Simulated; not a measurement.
# AgOs: a trial structure relaxed, part 3 of 3

Aim: relax AgOs from this start, FeSi (B20) type (P2_13, No. 198), and see where it ends.

DFT PBE, scalar-relativistic, plane waves, PAW. Earlier steps stand in the parts before.

## (4) Full relaxation

Input file input.yaml:

```yaml
crystal:
  lattice:
    - [5.0533027107, 0.0, 0.0]
    - [0.0, 5.0533027107, 0.0]
    - [0.0, 0.0, 5.0533027107]
  atoms:
    - { symbol: Ag, position: [0.1531710933, 0.1531710933, 0.1531710933] }
    - { symbol: Ag, position: [0.3468289067, 0.8468289067, 0.6531710933] }
    - { symbol: Ag, position: [0.6531710933, 0.3468289067, 0.8468289067] }
    - { symbol: Ag, position: [0.8468289067, 0.6531710933, 0.3468289067] }
    - { symbol: Os, position: [0.852757558, 0.852757558, 0.852757558] }
    - { symbol: Os, position: [0.647242442, 0.147242442, 0.352757558] }
    - { symbol: Os, position: [0.352757558, 0.647242442, 0.147242442] }
    - { symbol: Os, position: [0.147242442, 0.352757558, 0.647242442] }
basis:
  ecutwfc: 420
kpoints:
  mp_grid: { grid: [8, 8, 8] }
hamiltonian:
  xc: pbe
scf:
  occupations: { method: gaussian, width: 0.1 }
output:
  forces: true
  stress: true
  eigenvalues: true
relax:
  adjacent_minimum: "off"
  f_tol: 0.01
  max_steps: 80
  cell: { stress_tol: 0.05 }
```

Started as:

```console
$ dft run input.yaml --threads 1 --pin off --max-ram 2560MiB --backend cpu --events-out ev --progress --plain --runs-dir out
```

What it wrote:

```text
Warning: RAYON_NUM_THREADS=1 ignored (pool sized by the plan → 1); use --threads N
Engine: dft, aarch64-unknown-linux-gnu
Pseudopotentials: kind: paw
Pseudopotential: Ag, paw, valence charge 19, recommended cutoff 420 eV (normal), Ag.paw
Pseudopotential: Os, paw, valence charge 16, recommended cutoff 420 eV (normal), Os.paw
Functional definition: PBE
  parameter kappa = 0.804
  parameter beta = 0.06672455060314922
  exchange = pbe_x(kappa = kappa, mu = beta*pi^2/3)
  correlation = pbe_c(beta = beta)
Crystal: 8 atoms, lattice volume = 129.040 Å³
Basis set: ecut = 420 eV, 2517 PW (Γ), exchange–correlation on 72×72×72 points (8 copies of the dense FFT grid, shifted against one another)
Bands: 84, of which v1, the nominal top of the filled ones, is band 70 counted from 1 (69 counted from 0)
Symmetry: 12 space group operations
Space group: P213 (ITA 198), of the structure as read, at distance tolerance 5.1e-5 Å
k-points: 45 of 512 (time reversal used)
Non-local potential: Ag, projectors of the file, l = 0: 3, l = 1: 2, l = 2: 2, l = 3: 1
Non-local potential: Os, projectors of the file, l = 0: 3, l = 1: 2, l = 2: 2, l = 3: 1
PAW form: soft (Blöchl's): semilocal exchange-correlation on the pseudo side does not see the compensation charge
PAW one-centre angular grid: Ag, 590 points (default); XC on 64 Gauss nodes
PAW one-centre angular grid: Os, 590 points (default); XC on 64 Gauss nodes
Initial density: superposition of atomic densities (neutral atoms: chi_scale 0, normalization atom), corrected by the library's trained network
Initial wavefunctions: pseudopotential atomic-orbital guess
Functional: x = pbe(κ = 0.804, μ = 0.2195149727645171), c = pbe(β = 0.06672455060314922)
SCF iter   1: F=—  HF=-75890.009555 eV  |F-HF|=—  |Δ(HF+E_count)|=         —  Δρ=7.65e-3  dr2=2.38e-2  ethr=1.77e-3  ⟨swp⟩=4.8  Hψ=11096  notcnv=0  defer=71
preconditioner: auto → Kerker (q_TF=auto, 2.766 Å⁻¹)  [metal: Δε(μ)=0.020 eV  Ē_g=7.423 eV  σ=0.100 eV  W_gap=0.11  n_scr=32 (ndim 8)  ℏωp=28.5 eV  f_vac=0.000  D(μ)=8.73/eV (n_scr^D=80)]
SCF iter   2: F=—  HF=-75890.014091 eV  |F-HF|=—  |Δ(HF+E_count)|=   4.54e-3  Δρ=4.29e-3  dr2=8.35e-3  ethr=1.70e-5  ⟨swp⟩=2.4  Hψ=5795  notcnv=0  defer=86
SCF iter   3: F=—  HF=-75890.015112 eV  |F-HF|=—  |Δ(HF+E_count)|=   1.02e-3  Δρ=4.31e-4  dr2=2.57e-4  ethr=5.97e-6  ⟨swp⟩=2.1  Hψ=5223  notcnv=0  defer=86
SCF iter   4: F=—  HF=-75890.015087 eV  |F-HF|=—  |Δ(HF+E_count)|=   2.50e-5  Δρ=1.33e-4  dr2=3.28e-5  ethr=1.84e-7  ⟨swp⟩=2.2  Hψ=5095  notcnv=0  defer=86
SCF iter   5: F=—  HF=-75890.015025 eV  |F-HF|=—  |Δ(HF+E_count)|=   6.19e-5  Δρ=3.17e-5  dr2=1.30e-6  ethr=2.35e-8  ⟨swp⟩=2.0  Hψ=5225  notcnv=0  defer=86
SCF iter   6: F=-75890.015025 eV  HF=-75890.015025 eV  |F-HF|=8.00e-9  |Δ(HF+E_count)|=   2.39e-8  Δρ=6.52e-6  dr2=5.53e-8  ethr=7.14e-11  ⟨swp⟩=7.4  Hψ=14557  notcnv=0
SCF 1 converged in 6 iterations: F = -75890.015025 eV  dr2 = 5.53e-8
relax step   1: F+E_penalty+E_count = -75890.01502540 eV  Δ(F+E_penalty+E_count) = +0.000e0 eV  max|allowed force component| = 2.476e-2 eV/Å  Δτ_max = 0.0000 Å  P = +0.082 GPa  Ω = 129.040 Å³  (6 SCF iters, dr2 threshold 1.00e-7 eV, accepted)
Crystal: 8 atoms, lattice volume = 129.137 Å³
Initial density: handed on by an earlier stage of this run
Initial wavefunctions: those handed on with the density
iter 1 solved again at ethr=7.94e-8 eV; its pass at ethr=3.10e-3 eV (dr2=1.11e-4 eV) is discarded
SCF iter   1: F=—  HF=-75890.015085 eV  |F-HF|=—  |Δ(HF+E_count)|=         —  Δρ=4.86e-4  dr2=1.17e-4  ethr=7.94e-8  ⟨swp⟩=2.0  Hψ=13374  notcnv=0
preconditioner: auto → Kerker (q_TF=auto, 2.765 Å⁻¹)  [metal: Δε(μ)=0.031 eV  Ē_g=7.419 eV  σ=0.100 eV  W_gap=0.17  n_scr=32 (ndim 8)  ℏωp=28.5 eV  f_vac=0.000  D(μ)=8.86/eV (n_scr^D=92)]
SCF iter   2: F=—  HF=-75890.015074 eV  |F-HF|=—  |Δ(HF+E_count)|=   1.14e-5  Δρ=2.74e-4  dr2=3.94e-5  ethr=7.94e-8  ⟨swp⟩=1.0  Hψ=3780  notcnv=0
SCF iter   3: F=—  HF=-75890.014994 eV  |F-HF|=—  |Δ(HF+E_count)|=   7.98e-5  Δρ=2.85e-5  dr2=1.05e-6  ethr=2.82e-8  ⟨swp⟩=2.4  Hψ=4884  notcnv=0
SCF iter   4: F=—  HF=-75890.015040 eV  |F-HF|=—  |Δ(HF+E_count)|=   4.57e-5  Δρ=1.00e-5  dr2=1.20e-7  ethr=7.53e-10  ⟨swp⟩=2.2  Hψ=5221  notcnv=0
iter 5 did not close the SCF: its close was put off for the readings that it lacked (scf_convergence_deferred on its scf_iter line)
SCF iter   5: F=-75890.015040 eV  HF=-75890.015040 eV  |F-HF|=7.81e-9  |Δ(HF+E_count)|=   2.33e-8  Δρ=2.72e-6  dr2=1.36e-8  ethr=8.60e-11  ⟨swp⟩=2.3  Hψ=5908  notcnv=0
SCF iter   6: F=-75890.015040 eV  HF=-75890.015040 eV  |F-HF|=3.20e-10  |Δ(HF+E_count)|=   2.50e-9  Δρ=8.19e-7  dr2=9.04e-10  ethr=9.74e-12  ⟨swp⟩=1.4  Hψ=9851  notcnv=0
SCF 2 converged in 6 iterations: F = -75890.015040 eV  dr2 = 9.04e-10
relax step   2: F+E_penalty+E_count = -75890.01503989 eV  Δ(F+E_penalty+E_count) = -1.449e-5 eV  max|allowed force component| = 1.959e-2 eV/Å  Δτ_max = 0.0051 Å  P = -0.108 GPa  Ω = 129.137 Å³  energy of the carried Pulay correction = -4.391e-5 eV  (6 SCF iters, dr2 threshold 3.83e-8 eV, accepted)
Crystal: 8 atoms, lattice volume = 129.077 Å³
iter 1 solved again at ethr=1.93e-8 eV; its pass at ethr=3.10e-3 eV (dr2=2.70e-5 eV) is discarded
SCF iter   1: F=—  HF=-75890.015421 eV  |F-HF|=—  |Δ(HF+E_count)|=         —  Δρ=2.25e-4  dr2=2.85e-5  ethr=1.93e-8  ⟨swp⟩=2.3  Hψ=14110  notcnv=0
preconditioner: auto → Kerker (q_TF=auto, 2.765 Å⁻¹)  [metal: Δε(μ)=0.031 eV  Ē_g=7.422 eV  σ=0.100 eV  W_gap=0.17  n_scr=32 (ndim 8)  ℏωp=28.5 eV  f_vac=0.000  D(μ)=8.85/eV (n_scr^D=92)]
SCF iter   2: F=—  HF=-75890.015344 eV  |F-HF|=—  |Δ(HF+E_count)|=   7.62e-5  Δρ=1.26e-4  dr2=9.18e-6  ethr=1.93e-8  ⟨swp⟩=1.0  Hψ=3780  notcnv=0
SCF iter   3: F=—  HF=-75890.015343 eV  |F-HF|=—  |Δ(HF+E_count)|=   1.34e-6  Δρ=1.52e-5  dr2=3.15e-7  ethr=6.56e-9  ⟨swp⟩=2.8  Hψ=5389  notcnv=0
SCF iter   4: F=—  HF=-75890.015343 eV  |F-HF|=—  |Δ(HF+E_count)|=   3.58e-8  Δρ=5.04e-6  dr2=3.11e-8  ethr=2.25e-10  ⟨swp⟩=2.4  Hψ=5754  notcnv=0
iter 5 did not close the SCF: its close was put off for the readings that it lacked (scf_convergence_deferred on its scf_iter line)
SCF iter   5: F=-75890.015343 eV  HF=-75890.015343 eV  |F-HF|=1.72e-9  |Δ(HF+E_count)|=   6.64e-9  Δρ=1.26e-6  dr2=3.02e-9  ethr=2.22e-11  ⟨swp⟩=2.2  Hψ=5488  notcnv=0
SCF iter   6: F=-75890.015343 eV  HF=-75890.015343 eV  |F-HF|=8.73e-11  |Δ(HF+E_count)|=  5.38e-10  Δρ=4.00e-7  dr2=2.09e-10  ethr=2.16e-12  ⟨swp⟩=1.2  Hψ=9486  notcnv=0
SCF 3 converged in 6 iterations: F = -75890.015343 eV  dr2 = 2.09e-10
relax step   3: F+E_penalty+E_count = -75890.01534293 eV  Δ(F+E_penalty+E_count) = -3.030e-4 eV  max|allowed force component| = 1.796e-4 eV/Å  Δτ_max = 0.0023 Å  P = +0.004 GPa  Ω = 129.077 Å³  energy of the carried Pulay correction = -1.658e-5 eV  (6 SCF iters, dr2 threshold 2.94e-8 eV, accepted)
Initial wavefunctions: pseudopotential atomic-orbital guess (no wavefunctions were taken with the density)
iter 1 solved again at ethr=3.74e-8 eV; its pass at ethr=3.10e-3 eV (dr2=5.24e-5 eV) is discarded
SCF iter   1: F=—  HF=-75890.015429 eV  |F-HF|=—  |Δ(HF+E_count)|=         —  Δρ=1.10e-6  dr2=5.19e-10  ethr=3.74e-8  ⟨swp⟩=3.0  Hψ=21082  notcnv=0
eigensolver tolerance schedule: the retry pair's looser diagonalisation over-reported the residual by 101035.77 of it (diagonalisation noise at an unbounded share of the residual, at the tolerance the schedule requests for it); recorded, not acted on — ethr = c·dr2/N_el stays at c = 1.0e-1
SCF iter   2: F=—  HF=-75890.015356 eV  |F-HF|=—  |Δ(HF+E_count)|=   7.31e-5  Δρ=6.45e-7  dr2=2.51e-10  ethr=1.00e-12  ⟨swp⟩=3.0  Hψ=9252  notcnv=0
SCF iter   3: F=—  HF=-75890.015356 eV  |F-HF|=—  |Δ(HF+E_count)|=  1.46e-11  Δρ=3.57e-7  dr2=8.64e-11  ethr=1.00e-12  ⟨swp⟩=1.0  Hψ=3780  notcnv=0
iter 4 did not close the SCF: its close was put off for the readings that it lacked (scf_convergence_deferred on its scf_iter line)
SCF iter   4: F=-75890.015356 eV  HF=-75890.015356 eV  |F-HF|=2.91e-11  |Δ(HF+E_count)|=    0.00e0  Δρ=5.92e-8  dr2=7.04e-12  ethr=1.00e-12  ⟨swp⟩=1.0  Hψ=3780  notcnv=0
iter 5 did not close the SCF: its close was put off for the readings that it lacked (scf_convergence_deferred on its scf_iter line)
SCF iter   5: F=-75890.015356 eV  HF=-75890.015356 eV  |F-HF|=1.46e-11  |Δ(HF+E_count)|=  1.46e-11  Δρ=4.69e-8  dr2=1.23e-12  ethr=1.00e-12  ⟨swp⟩=1.0  Hψ=3780  notcnv=0
iter 6 did not close the SCF: its close was put off for the readings that it lacked (scf_convergence_deferred on its scf_iter line)
SCF iter   6: F=-75890.015356 eV  HF=-75890.015356 eV  |F-HF|=1.46e-11  |Δ(HF+E_count)|=    0.00e0  Δρ=2.12e-8  dr2=1.85e-13  ethr=1.00e-12  ⟨swp⟩=1.0  Hψ=3780  notcnv=0
iter 7 did not close the SCF: its close was put off for the readings that it lacked (scf_convergence_deferred on its scf_iter line)
SCF iter   7: F=-75890.015356 eV  HF=-75890.015356 eV  |F-HF|=1.46e-11  |Δ(HF+E_count)|=  2.91e-11  Δρ=1.02e-8  dr2=5.02e-14  ethr=1.00e-12  ⟨swp⟩=1.0  Hψ=3780  notcnv=0
SCF iter   8: F=-75890.015356 eV  HF=-75890.015356 eV  |F-HF|=1.46e-11  |Δ(HF+E_count)|=  2.91e-11  Δρ=3.89e-9  dr2=7.46e-15  ethr=1.00e-12  ⟨swp⟩=1.0  Hψ=7761  notcnv=0
SCF 4 converged in 8 iterations: F = -75890.015356 eV  dr2 = 7.46e-15
relax step   4: F+E_penalty+E_count = -75890.01535619 eV  Δ(F+E_penalty+E_count) = -1.326e-5 eV  max|allowed force component| = 1.790e-4 eV/Å  Δτ_max = 0.0000 Å  P = +0.004 GPa  Ω = 129.077 Å³  stress off target by 4.03e-3 GPa  SCF on the basis re-selected at this cell (its energy is not comparable with the rows above)  (8 SCF iters)
basis re-selected at this cell: Δ(F+E_penalty+E_count) = -1.326e-5 eV, ΔP = -0.000 GPa vs the last step (what re-selecting the basis moved, of the pressure what is left beyond the Pulay correction that the steps carried, after the strain that the cell walked since its last selection, with what the two solves' SCF thresholds leave and, on support functions, any second-order correction that the steps lacked; it is no measure of the basis error at this ecutwfc). This SCF's stress stands 4.03e-3 GPa from its target on what of the cell is left free (relax.cell.stress_tol is 5.00e-2 GPa) and its largest allowed force component is 1.79e-4 eV/Å (relax.f_tol is 1.00e-2 eV/Å): within both
SCF converged after 8 iterations
Free energy (F): -75890.015356 eV
Harris-Foulkes:  -75890.015356 eV  (|F-HF|=1.46e-11)
Internal energy: -75889.971108 eV  (E = F + TS)
E sigma→0 (E₀):  -75889.993232 eV
Entropy (-TS):   -0.044248 eV (-5.531 meV/atom)
Fermi energy:    20.129085 eV
--- Per-component energies (eV) ---
  E_band       = -1336.813238
  E_kinetic    = 4355.925666
  E_local      = -12424.776663  (includes V_loc(G=0)·N_el)
  E_nonlocal   = 301.348344
  E_hartree    = 5485.433793
  E_xc         = -1803.767061
  E_vxc        = -2072.442932  (∫ρ·V_xc dr)
  E_paw        = -51645.101997  (= ΣΔE_a)
  E_vpaw       = -2467.736155  (= ΣTr[D̂ρ^β])
  E_aug_tail   = 0.000924  (compensation charges beyond the density's cutoff)
  E_ewald      = -20159.034114
  E_smearing   = -0.044248  (= −TS)
  E_closure    = 0.000000  (closes the sum)
  Σ components = -75890.015356   (vs F -75890.015356, Δ=0.00e0)
--- Forces (eV/Å), atoms counted from 1 ---
  atom   1  Ag     0.00017903     0.00017903     0.00017903
  atom   2  Ag    -0.00017903    -0.00017903     0.00017903
  atom   3  Ag     0.00017903    -0.00017903    -0.00017903
  atom   4  Ag    -0.00017903     0.00017903    -0.00017903
  atom   5  Os     0.00001574     0.00001574     0.00001574
  atom   6  Os    -0.00001574    -0.00001574     0.00001574
  atom   7  Os     0.00001574    -0.00001574    -0.00001574
  atom   8  Os    -0.00001574     0.00001574    -0.00001574
  max |Σ_I F_I| component: 3.87e-17 eV/Å
--- Stress (GPa, compression-positive) ---
        0.004034      -0.000000       0.000000
       -0.000000       0.004034       0.000000
        0.000000       0.000000       0.004034
  P = ⅓ Tr σ = 0.0040 GPa (0.040 kbar)
--- Band table (eV; the first three rows and the last of 45) ---
  k-point 0: bands = ["-72.3377", "-72.3340", "-72.3340", "-72.3340", "-65.7660", "-65.7573", "-65.7573", "-65.7573", "-35.8877", "-35.8877", "-35.8877", "-35.8674", "-35.7661", "-35.7661", "-35.7661", "-35.7484", "-35.7484", "-35.7413", "-35.7413", "-35.7413", "-25.2370", "-25.2370", "-25.2370", "-25.2012", "-25.2012", "-25.2012", "-25.1686", "-25.1686", "-25.1236", "-25.1236", "-25.1236", "-25.1182", "11.2617", "13.7801", "13.7801", "13.7801", "14.2507", "14.2507", "14.2507", "14.5395", "14.5395", "14.5395", "14.8682", "14.9425", "14.9425", "14.9986", "14.9986", "14.9986", "15.4259", "15.4259", "15.4259", "15.7066", "15.7066", "16.4128", "16.4128", "16.4128", "17.5089", "17.6444", "17.6444", "17.6444", "18.0080", "18.0080", "18.0080", "18.7369", "18.7369", "18.7369", "18.7972", "18.7972", "19.9893", "19.9893", "19.9893", "20.6885", "20.6885", "21.9654", "21.9654", "21.9654", "23.3119", "23.3119", "23.3119", "28.0116", "28.0116", "28.0116", "28.6289", "28.6289"]
  k-point 1: bands = ["-72.3376", "-72.3344", "-72.3340", "-72.3337", "-65.7658", "-65.7583", "-65.7572", "-65.7566", "-35.8891", "-35.8879", "-35.8855", "-35.8680", "-35.7689", "-35.7669", "-35.7624", "-35.7483", "-35.7476", "-35.7422", "-35.7418", "-35.7408", "-25.2475", "-25.2393", "-25.2250", "-25.2101", "-25.2037", "-25.1887", "-25.1670", "-25.1659", "-25.1272", "-25.1244", "-25.1243", "-25.1185", "11.3804", "13.7001", "13.7623", "13.8350", "14.1644", "14.2356", "14.2589", "14.4678", "14.4973", "14.6954", "14.7617", "14.8140", "14.8997", "14.9241", "15.0686", "15.0953", "15.2795", "15.4685", "15.5770", "15.6632", "15.6928", "16.3301", "16.4294", "16.6386", "17.3921", "17.5779", "17.7125", "17.7550", "17.8346", "18.1551", "18.2025", "18.4795", "18.5382", "18.7665", "19.0219", "19.0469", "19.8506", "19.9607", "20.1489", "20.6389", "20.7579", "21.2794", "21.9045", "22.3609", "22.9115", "23.2739", "24.3897", "26.8567", "27.3808", "27.5792", "27.7618", "28.3590"]
  k-point 2: bands = ["-72.3373", "-72.3349", "-72.3339", "-72.3336", "-65.7651", "-65.7597", "-65.7570", "-65.7562", "-35.8898", "-35.8884", "-35.8826", "-35.8697", "-35.7708", "-35.7686", "-35.7581", "-35.7480", "-35.7456", "-35.7434", "-35.7431", "-35.7406", "-25.2546", "-25.2450", "-25.2196", "-25.2091", "-25.2072", "-25.1750", "-25.1644", "-25.1602", "-25.1341", "-25.1267", "-25.1264", "-25.1215", "11.7247", "13.5432", "13.6888", "13.8896", "14.0784", "14.1711", "14.2333", "14.4659", "14.5221", "14.5404", "14.5916", "14.7543", "14.9141", "14.9348", "15.0922", "15.1000", "15.2380", "15.5250", "15.5778", "15.6101", "15.6779", "16.2419", "16.4165", "16.9056", "17.0775", "17.7142", "17.7869", "17.8168", "18.0608", "18.2486", "18.3135", "18.3357", "18.5964", "18.6617", "19.2750", "19.4040", "19.6009", "19.9828", "20.4277", "20.5014", "20.8079", "20.8435", "21.7606", "22.1239", "23.0946", "23.1864", "25.2598", "26.2307", "26.3783", "26.6901", "27.0823", "28.4007"]
  k-point 44: bands = ["-72.3349", "-72.3349", "-72.3349", "-72.3349", "-65.7595", "-65.7595", "-65.7595", "-65.7595", "-35.8823", "-35.8823", "-35.8823", "-35.8823", "-35.7634", "-35.7634", "-35.7634", "-35.7634", "-35.7399", "-35.7399", "-35.7399", "-35.7399", "-25.2475", "-25.2475", "-25.2475", "-25.2475", "-25.1519", "-25.1519", "-25.1519", "-25.1519", "-25.1405", "-25.1405", "-25.1405", "-25.1405", "13.8315", "13.8315", "13.8315", "13.8315", "13.9843", "13.9843", "13.9843", "13.9843", "14.3038", "14.3038", "14.3038", "14.3038", "15.0740", "15.0740", "15.0740", "15.0740", "15.2922", "15.2922", "15.2922", "15.2922", "16.1752", "16.1752", "16.1752", "16.1752", "17.6753", "17.6753", "17.6753", "17.6753", "18.8719", "18.8719", "18.8719", "18.8719", "18.8799", "18.8799", "18.8799", "18.8799", "20.3729", "20.3729", "20.3729", "20.3729", "20.8778", "20.8778", "20.8778", "20.8778", "21.8850", "21.8850", "21.8850", "21.8850", "30.7853", "30.7853", "30.7853", "30.7853"]
--- Relaxed structure (3 steps of the walk, 3 accepted, 1 SCFs on fresh bases) ---
  F+E_penalty+E_count = -75890.01535619 eV   max|allowed force component| = 1.790e-4 eV/Å   (the final SCF, on the basis selected at the relaxed cell)
  cell:  # Å, volume = 129.0768 Å³
    - [5.053776297201824, 1.1555579666323417e-33, -7.382731453484403e-34]
    - [1.1555579666323417e-33, 5.053776297201824, -8.024708101613482e-35]
    - [-7.382731453484403e-34, -8.024708101613482e-35, 5.053776297201824]
  atoms:
    - { symbol: Ag, position: [0.15284483929201648, 0.15284483929201648, 0.15284483929201648] }
    - { symbol: Ag, position: [0.3471551607079835, 0.8471551607079835, 0.6528448392920164] }
    - { symbol: Ag, position: [0.6528448392920164, 0.3471551607079835, 0.8471551607079835] }
    - { symbol: Ag, position: [0.8471551607079835, 0.6528448392920164, 0.3471551607079835] }
    - { symbol: Os, position: [0.8525768207158184, 0.8525768207158184, 0.8525768207158184] }
    - { symbol: Os, position: [0.6474231792841817, 0.14742317928418155, 0.35257682071581853] }
    - { symbol: Os, position: [0.35257682071581853, 0.6474231792841817, 0.14742317928418155] }
    - { symbol: Os, position: [0.14742317928418155, 0.35257682071581853, 0.6474231792841817] }
```

Wall time 3.9 min (1 thread of Arm Neoverse V1, shared host); peak memory 0.61 GiB.

The steps of the relaxation:

| step | E - E(step 1) (eV/cell) | largest force component (eV/Å) | pressure (GPa) | volume (Å³) |
| --- | --- | --- | --- | --- |
| 1 | 0.0000 | 0.0248 | 0.08 | 129.04 |
| 2 | 0.0000 | 0.0196 | -0.11 | 129.14 |
| 3 | -0.0003 | 0.0002 | 0.00 | 129.08 |
| 4 | -0.0003 | 0.0002 | 0.00 | 129.08 |

Step 1 is the start. Step 4 repeats the geometry before it on a plane-wave basis chosen anew for that cell, so its energy need not be comparable with the rows above.

|  | before | after | change |
| --- | --- | --- | --- |
| a (Å) | 5.053 | 5.054 | 0.0 % |
| b (Å) | 5.053 | 5.054 | 0.0 % |
| c (Å) | 5.053 | 5.054 | 0.0 % |
| volume (Å³/atom) | 16.13 | 16.13 | 0.0 % |
| shortest distance (Å) | 2.629 | 2.628 | 0.0 % |
| space group (0.01 Å) | P2_13 | P2_13 | same |

Forces and stress were held to the start's 12 operations: a distortion of lower symmetry was not tested.

## (5) Results

The summary covers parts 1 to 3. Changes of volume or cell count from the first structure of part 1.

Formation energies count from the elements, computed with the same settings in runs not shown here.

```
                          quantity                                                                      value
                              cell  a = 5.054 Å, b = 5.054 Å, c = 5.054 Å, α = 90.00°, β = 90.00°, γ = 90.00°
                       space group                                                            P2_13 (No. 198)
                            volume                                                              16.13 Å³/atom
                   gap on the mesh                                                               none (metal)
formation energy from the elements                                                             +1.300 eV/atom
```

**Reading.** The space group stayed P2_13, and from the first guess the volume went from 15.16 to 16.13 Å³/atom. The formation energy of +1.30 eV/atom is positive, so the elements lie lower than this structure; another structure of the compound can lie lower. The runs treat Os without spin-orbit coupling.
